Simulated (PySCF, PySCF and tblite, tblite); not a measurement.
# C₄H₆F₃NO: a path driven as rotation about a bond, and NMR exchange, part 2 of 2

PySCF and tblite. Atoms count from 0. The steps go on from the part before.

## (10) Kinetics and line shapes

The job: settings as JSON, then the geometry in Å.

```
{"job": {"smiles": "CN(C)C(=O)C(F)(F)F", "charge": 0, "mult": 1, "motion": "rotation", "what": "amide", "atoms": [3, 1], "drives": [{"terms": [["t", [4, 3, 1, 0], 0.25], ["t", [4, 3, 1, 2], 0.25], ["t", [5, 3, 1, 0], 0.25], ["t", [5, 3, 1, 2], 0.25]], "by": 180, "n": 12}], "flip": [3, 1], "study": "path", "level": {"kind": "nmr", "xc": "BHandHLYP", "basis": "pcSseg-1"}, "fields": [60, 270, 800], "first": 4, "seed": 463, "kind": "path"}, "charge": 0, "multiplicity": 1}
C     -0.490422     0.921644     0.958050
N     -0.463042    -0.143818    -0.019039
C     -1.688095    -0.905165    -0.149692
C      0.606196    -0.542980    -0.717837
O      0.627868    -1.460770    -1.506539
C      1.913957     0.263464    -0.475495
F      2.931475    -0.283398    -1.128423
F      1.819286     1.540891    -0.892382
F      2.260627     0.311520     0.824548
H      0.189298     1.728624     0.699242
H     -0.230721     0.545584     1.951221
H     -1.500194     1.328399     0.991195
H     -2.487863    -0.264009    -0.522550
H     -1.976240    -1.315315     0.819152
H     -1.516545    -1.716680    -0.853363
```

What it wrote:

```text
stationary points (kcal/mol above the start)
  n  kind          group   xTB      DFT    lowest mode
  0  minimum      C1       0.00     0.00      73.6
  1  saddle       Cs      22.14    17.53    -147.1
  2  saddle       C1      23.84    21.41    -153.8
  3  minimum      C1       0.00     0.00      74.1

GFN2-xTB energies: T/K, barrier G, reaction G (kcal/mol), k forward, k back (1/s)
 150.00    21.38     0.01   2.25e-19   2.36e-19
 200.00    21.42     0.02   1.65e-11   1.71e-11
 250.00    21.49     0.02      9e-07   9.31e-07
 298.15    21.55     0.02    0.00107     0.0011
 350.00    21.63     0.02      0.254      0.261
 400.00    21.72     0.02       13.2       13.6
 500.00    21.91     0.02   3.49e+03   3.56e+03

BHandHLYP/pcSseg-1 + D3(BJ) energies: T/K, barrier G, reaction G (kcal/mol), k forward, k back (1/s)
 150.00    16.77     0.01   1.17e-12   1.22e-12
 200.00    16.81     0.01   1.76e-06   1.83e-06
 250.00    16.87     0.02    0.00924    0.00955
 298.15    16.94     0.02       2.37       2.44
 350.00    17.02     0.02        172        176
 400.00    17.11     0.02   3.78e+03   3.86e+03
 500.00    17.30     0.02   2.94e+05   2.99e+05
```

Barriers by level (kcal/mol; entropies in cal/(mol K)). Zero-point and thermal terms come from xTB in every row. ΔG‡ leaves symmetry out; the rate counts one path and all 2 saddles; effective ΔG‡, where given, is the barrier that would give that rate by Eyring's equation alone:

```
                      level    ΔE‡  with zero-point    ΔH‡   ΔS‡  ΔG‡ (298 K)  ΔE of reaction  k at 298 K (1/s)  effective ΔG‡
                   GFN2-xTB  22.14            21.29  20.95  -2.0        21.55            0.00            0.0011          21.51
BHandHLYP/pcSseg-1 + D3(BJ)  17.53            16.68  16.34  -2.0        16.94            0.00               2.4          16.94
```

Sites that the driver pairs across this motion, and where their lines would merge (no couplings; faster rotations or exchange between molecules can average them sooner):

```
nucleus  sites: shielding (ppm)  proton frequency (MHz)  spread (Hz)  coalescence (K)  lines at 298 K
    13C    C0: 150.2; C2: 150.8                      60            8              320               2
    13C    C0: 150.2; C2: 150.8                     270           36              339               2
    13C    C0: 150.2; C2: 150.8                     800          105              354               2
```

## (11) Shieldings, start: PBE0/6-31++G**

The job: settings as JSON, then the geometry in Å.

```
{"job": {"kind": "nmr", "xc": "PBE0", "basis": "6-31++G**", "pop": false}, "charge": 0, "multiplicity": 1}
C     -0.490422     0.921644     0.958050
N     -0.463042    -0.143818    -0.019039
C     -1.688095    -0.905165    -0.149692
C      0.606196    -0.542980    -0.717837
O      0.627868    -1.460770    -1.506539
C      1.913957     0.263464    -0.475495
F      2.931475    -0.283398    -1.128423
F      1.819286     1.540891    -0.892382
F      2.260627     0.311520     0.824548
H      0.189298     1.728624     0.699242
H     -0.230721     0.545584     1.951221
H     -1.500194     1.328399     0.991195
H     -2.487863    -0.264009    -0.522550
H     -1.976240    -1.315315     0.819152
H     -1.516545    -1.716680    -0.853363
```

What it wrote:

```text
coarse grid: 13472 points
cycle   1  E = -584.7528061468  dE =  1.606e+00  |g| = 1.137e+00  |ddm| = 4.152e+00
cycle   2  E = -583.8596939525  dE =  8.931e-01  |g| = 2.442e+00  |ddm| = 4.452e+00
cycle   3  E = -584.9821201048  dE = -1.122e+00  |g| = 3.270e-01  |ddm| = 3.591e+00
cycle   4  E = -584.9996765811  dE = -1.756e-02  |g| = 1.425e-01  |ddm| = 4.534e-01
cycle   5  E = -585.0033302067  dE = -3.654e-03  |g| = 3.060e-02  |ddm| = 1.599e-01
cycle   6  E = -585.0035204093  dE = -1.902e-04  |g| = 9.014e-03  |ddm| = 4.766e-02
cycle   7  E = -585.0035360102  dE = -1.560e-05  |g| = 2.420e-03  |ddm| = 1.038e-02
cycle   8  E = -585.0035371573  dE = -1.147e-06  |g| = 6.664e-04  |ddm| = 3.491e-03
final grid: 134080 points
cycle   9  E = -584.9704157222  dE = -3.527e-05  |g| = 1.219e-02  |ddm| = 6.849e-02
cycle  10  E = -584.9703357149  dE =  8.001e-05  |g| = 2.348e-02  |ddm| = 3.818e-02
cycle  11  E = -584.9704452024  dE = -1.095e-04  |g| = 3.054e-03  |ddm| = 2.774e-02
cycle  12  E = -584.9704470739  dE = -1.871e-06  |g| = 3.557e-04  |ddm| = 3.006e-03
cycle  13  E = -584.9704470910  dE = -1.711e-08  |g| = 1.534e-04  |ddm| = 4.331e-04
cycle  14  E = -584.9704470950  dE = -4.074e-09  |g| = 3.229e-05  |ddm| = 1.563e-04
cycle  15  E = -584.9704470953  dE = -2.287e-10  |g| = 1.136e-05  |ddm| = 6.364e-05
converged SCF energy = -584.9704470953

GIAO shielding tensors (ppm)
atom      isotropic    diamagn.    paramagn.     s11        s22        s33       span
  0 C      162.648     245.877     -83.229    143.501    148.847    195.596     52.095
  1 N      167.411     327.687    -160.276     74.784    198.839    228.609    153.825
  2 C      163.223     244.934     -81.710    140.702    151.769    197.199     56.498
  3 C       47.787     252.791    -205.004    -33.678     80.856     96.184    129.861
  4 O      -22.461     397.071    -419.533   -284.241   -133.152    350.009    634.250
  5 C       76.431     252.507    -176.076     62.439     71.028     95.826     33.387
  6 F      269.000     458.392    -189.392    196.211    268.799    341.991    145.780
  7 F      264.851     466.133    -201.282    185.341    257.079    352.134    166.793
  8 F      265.627     465.256    -199.628    184.286    266.757    345.839    161.553
  9 H       28.032      29.478      -1.446     22.885     29.447     31.763      8.879
 10 H       28.630      29.507      -0.877     24.949     26.300     34.641      9.692
 11 H       29.189      30.048      -0.860     24.554     27.938     35.074     10.520
 12 H       29.393      29.543      -0.150     24.653     27.442     36.083     11.430
 13 H       29.349      29.262       0.087     24.770     27.351     35.927     11.157
 14 H       27.114      28.799      -1.686     21.722     27.598     32.021     10.298
```

Wall time 26 s (1 thread of AMD EPYC 7B13, shared host); peak memory 0.87 GiB.

In short: HOMO -7.69 eV, LUMO -0.47 eV; dipole 4.63 D.

## (12) Single-point energy, saddle of leg 1: PBE0/6-31++G**

The job: settings as JSON, then the geometry in Å.

```
{"job": {"kind": "sp", "xc": "PBE0", "basis": "6-31++G**", "pop": false}, "charge": 0, "multiplicity": 1}
C     -0.910454     1.240494     0.694318
N     -0.251593    -0.026029     0.383608
C     -1.190042    -1.145346     0.349431
C      0.453362     0.067722    -0.836838
O      0.017545     0.276119    -1.925644
C      1.979299    -0.146110    -0.593210
F      2.694185    -0.070395    -1.715680
F      2.458535     0.774634     0.253279
F      2.209568    -1.347819    -0.048462
H     -0.158017     2.025836     0.738505
H     -1.371863     1.139858     1.674067
H     -1.674583     1.509063    -0.044434
H     -1.970523    -1.016407    -0.409517
H     -1.648495    -1.220711     1.332829
H     -0.636922    -2.060910     0.147748
```

What it wrote:

```text
coarse grid: 13472 points
cycle   1  E = -584.7369453969  dE =  1.521e+00  |g| = 1.105e+00  |ddm| = 4.014e+00
cycle   2  E = -584.0715046357  dE =  6.654e-01  |g| = 2.222e+00  |ddm| = 3.453e+00
cycle   3  E = -584.9591571905  dE = -8.877e-01  |g| = 2.548e-01  |ddm| = 2.545e+00
cycle   4  E = -584.9696986690  dE = -1.054e-02  |g| = 1.199e-01  |ddm| = 3.799e-01
cycle   5  E = -584.9722835606  dE = -2.585e-03  |g| = 1.616e-02  |ddm| = 1.519e-01
cycle   6  E = -584.9723367185  dE = -5.316e-05  |g| = 4.893e-03  |ddm| = 2.554e-02
cycle   7  E = -584.9723412757  dE = -4.557e-06  |g| = 1.518e-03  |ddm| = 6.205e-03
final grid: 134080 points
cycle   8  E = -584.9408042236  dE = -2.029e-05  |g| = 1.396e-02  |ddm| = 6.181e-02
cycle   9  E = -584.9407127470  dE =  9.148e-05  |g| = 2.599e-02  |ddm| = 4.279e-02
cycle  10  E = -584.9408421642  dE = -1.294e-04  |g| = 3.214e-03  |ddm| = 2.886e-02
cycle  11  E = -584.9408442579  dE = -2.094e-06  |g| = 2.653e-04  |ddm| = 3.369e-03
cycle  12  E = -584.9408442668  dE = -8.845e-09  |g| = 1.447e-04  |ddm| = 3.497e-04
cycle  13  E = -584.9408442703  dE = -3.583e-09  |g| = 2.495e-05  |ddm| = 1.832e-04
cycle  14  E = -584.9408442705  dE = -1.278e-10  |g| = 8.510e-06  |ddm| = 4.701e-05
converged SCF energy = -584.9408442705
```

Wall time 12 s (1 thread of AMD EPYC 7B13, shared host); peak memory 0.68 GiB.

Key values: HOMO -7.47 eV, LUMO -1.85 eV; dipole 3.02 D.

**Single-point energy: PBE0/6-31++G****

The job: settings as JSON, then the geometry in Å.

```
{"job": {"kind": "sp", "xc": "PBE0", "basis": "6-31++G**", "pop": false}, "charge": 0, "multiplicity": 1}
C     -0.146210    -1.359539     1.047292
N     -0.176111    -0.039440     0.433960
C      0.113320     1.035689     1.372463
C      0.513658     0.038108    -0.781239
O     -0.002738     0.208035    -1.838741
C      2.092745    -0.140472    -0.749271
F      2.618704     0.091256    -1.950248
F      2.700495     0.684624     0.117976
F      2.435447    -1.391394    -0.395834
H     -0.342369    -2.113309     0.287596
H     -0.944538    -1.392163     1.787139
H      0.806710    -1.582978     1.542168
H      1.050504     0.891087     1.921949
H     -0.710491     1.073081     2.084082
H      0.152638     1.980962     0.835452
```

What it wrote:

```text
coarse grid: 13472 points
cycle   1  E = -584.7214883828  dE =  1.530e+00  |g| = 1.123e+00  |ddm| = 4.095e+00
cycle   2  E = -583.9918239973  dE =  7.297e-01  |g| = 2.305e+00  |ddm| = 3.354e+00
cycle   3  E = -584.9544051020  dE = -9.626e-01  |g| = 2.461e-01  |ddm| = 2.538e+00
cycle   4  E = -584.9633648800  dE = -8.960e-03  |g| = 1.309e-01  |ddm| = 3.235e-01
cycle   5  E = -584.9664525344  dE = -3.088e-03  |g| = 1.730e-02  |ddm| = 1.278e-01
cycle   6  E = -584.9665114881  dE = -5.895e-05  |g| = 6.269e-03  |ddm| = 3.372e-02
cycle   7  E = -584.9665190010  dE = -7.513e-06  |g| = 1.608e-03  |ddm| = 7.693e-03
final grid: 134080 points
cycle   8  E = -584.9347072913  dE = -2.401e-05  |g| = 1.345e-02  |ddm| = 6.841e-02
cycle   9  E = -584.9346169404  dE =  9.035e-05  |g| = 2.558e-02  |ddm| = 3.708e-02
cycle  10  E = -584.9347426876  dE = -1.257e-04  |g| = 2.791e-03  |ddm| = 2.480e-02
cycle  11  E = -584.9347442668  dE = -1.579e-06  |g| = 2.790e-04  |ddm| = 2.345e-03
cycle  12  E = -584.9347442773  dE = -1.051e-08  |g| = 1.369e-04  |ddm| = 5.075e-04
cycle  13  E = -584.9347442805  dE = -3.153e-09  |g| = 3.115e-05  |ddm| = 1.910e-04
cycle  14  E = -584.9347442807  dE = -2.055e-10  |g| = 8.232e-06  |ddm| = 6.024e-05
converged SCF energy = -584.9347442807
```

Run time: 13 s. Hardware: 1 thread of AMD EPYC 7B13, shared host; peak memory 0.65 GiB.

Key values: HOMO -7.28 eV, LUMO -1.74 eV; dipole 3.19 D.

## (13) Second level: PBE0/6-31++G** + D3(BJ)

The job: settings as JSON, then the geometry in Å.

```
{"job": {"smiles": "CN(C)C(=O)C(F)(F)F", "charge": 0, "mult": 1, "motion": "rotation", "what": "amide", "atoms": [3, 1], "drives": [{"terms": [["t", [4, 3, 1, 0], 0.25], ["t", [4, 3, 1, 2], 0.25], ["t", [5, 3, 1, 0], 0.25], ["t", [5, 3, 1, 2], 0.25]], "by": 180, "n": 12}], "flip": [3, 1], "study": "path", "level": {"kind": "nmr", "xc": "PBE0", "basis": "6-31++G**", "wide": true}, "fields": [60, 270, 800], "first": 4, "seed": 463, "kind": "pathvar"}, "charge": 0, "multiplicity": 1}
C     -0.490422     0.921644     0.958050
N     -0.463042    -0.143818    -0.019039
C     -1.688095    -0.905165    -0.149692
C      0.606196    -0.542980    -0.717837
O      0.627868    -1.460770    -1.506539
C      1.913957     0.263464    -0.475495
F      2.931475    -0.283398    -1.128423
F      1.819286     1.540891    -0.892382
F      2.260627     0.311520     0.824548
H      0.189298     1.728624     0.699242
H     -0.230721     0.545584     1.951221
H     -1.500194     1.328399     0.991195
H     -2.487863    -0.264009    -0.522550
H     -1.976240    -1.315315     0.819152
H     -1.516545    -1.716680    -0.853363
```

What it wrote:

```text
stationary points (kcal/mol above the start)
  n  kind          group   xTB      DFT    lowest mode
  0  minimum      C1       0.00     0.00      73.6
  1  saddle       Cs      22.14    18.61    -147.1
  2  saddle       C1      23.84    22.23    -153.8
  3  minimum      C1       0.00     0.00      74.1

GFN2-xTB energies: T/K, barrier G, reaction G (kcal/mol), k forward, k back (1/s)
 150.00    21.38     0.01   2.25e-19   2.36e-19
 200.00    21.42     0.02   1.65e-11   1.71e-11
 250.00    21.49     0.02      9e-07   9.31e-07
 298.15    21.55     0.02    0.00107     0.0011
 350.00    21.63     0.02      0.254      0.261
 400.00    21.72     0.02       13.2       13.6
 500.00    21.91     0.02   3.49e+03   3.56e+03

BHandHLYP/pcSseg-1 + D3(BJ) energies: T/K, barrier G, reaction G (kcal/mol), k forward, k back (1/s)
 150.00    16.77     0.01   1.17e-12   1.22e-12
 200.00    16.81     0.01   1.76e-06   1.83e-06
 250.00    16.87     0.02    0.00924    0.00955
 298.15    16.94     0.02       2.37       2.44
 350.00    17.02     0.02        172        176
 400.00    17.11     0.02   3.78e+03   3.86e+03
 500.00    17.30     0.02   2.94e+05   2.99e+05

PBE0/6-31++G** + D3(BJ) energies: T/K, barrier G, reaction G (kcal/mol), k forward, k back (1/s)
 150.00    17.85     0.01   3.11e-14   3.25e-14
 200.00    17.90     0.01   1.16e-07   1.21e-07
 250.00    17.96     0.02    0.00105    0.00108
 298.15    18.02     0.02      0.383      0.395
 350.00    18.11     0.02       36.4       37.4
 400.00    18.19     0.02        973        996
 500.00    18.38     0.02   9.98e+04   1.02e+05
```

Barriers by level (kcal/mol; entropies in cal/(mol K)). Zero-point and thermal terms come from xTB in every row. ΔG‡ leaves symmetry out; the rate counts one path and all 2 saddles; effective ΔG‡, where given, is the barrier that would give that rate by Eyring's equation alone:

```
                      level    ΔE‡  with zero-point    ΔH‡   ΔS‡  ΔG‡ (298 K)  ΔE of reaction  k at 298 K (1/s)  effective ΔG‡
                   GFN2-xTB  22.14            21.29  20.95  -2.0        21.55            0.00            0.0011          21.51
BHandHLYP/pcSseg-1 + D3(BJ)  17.53            16.68  16.34  -2.0        16.94            0.00               2.4          16.94
    PBE0/6-31++G** + D3(BJ)  18.61            17.76  17.42  -2.0        18.02            0.00              0.38          18.02
```

## (14) Outcome

This closing draws on all 2 parts.

| quantity | value |
| --- | --- |
| barrier (BHandHLYP/pcSseg-1 + D3(BJ)) | ΔE‡ 17.5, ΔG‡(298 K) 16.9 kcal/mol |
| barrier (GFN2-xTB) | ΔE‡ 22.1 kcal/mol |
| rate at 298 K | 2.4 s⁻¹ |
| end of the path | the start, renumbered or mirrored |
| coalescence of 13C C0 | 354 K at 800 MHz |

The barrier is 17.5 kcal/mol at the DFT level (xTB: 22.1); with thermal terms and the count of paths the DFT value gives a rate of 2.4 s⁻¹ at 298 K. An error of 1.4 kcal/mol changes that rate tenfold. The 13C lines of C0 and its partners, 105 Hz apart at 800 MHz, merge at 354 K, so by this path alone the exchange at 298 K is slow for them; other paths were not followed. PBE0/6-31++G** + D3(BJ) moves the barrier from 17.5 to 18.6 kcal/mol.
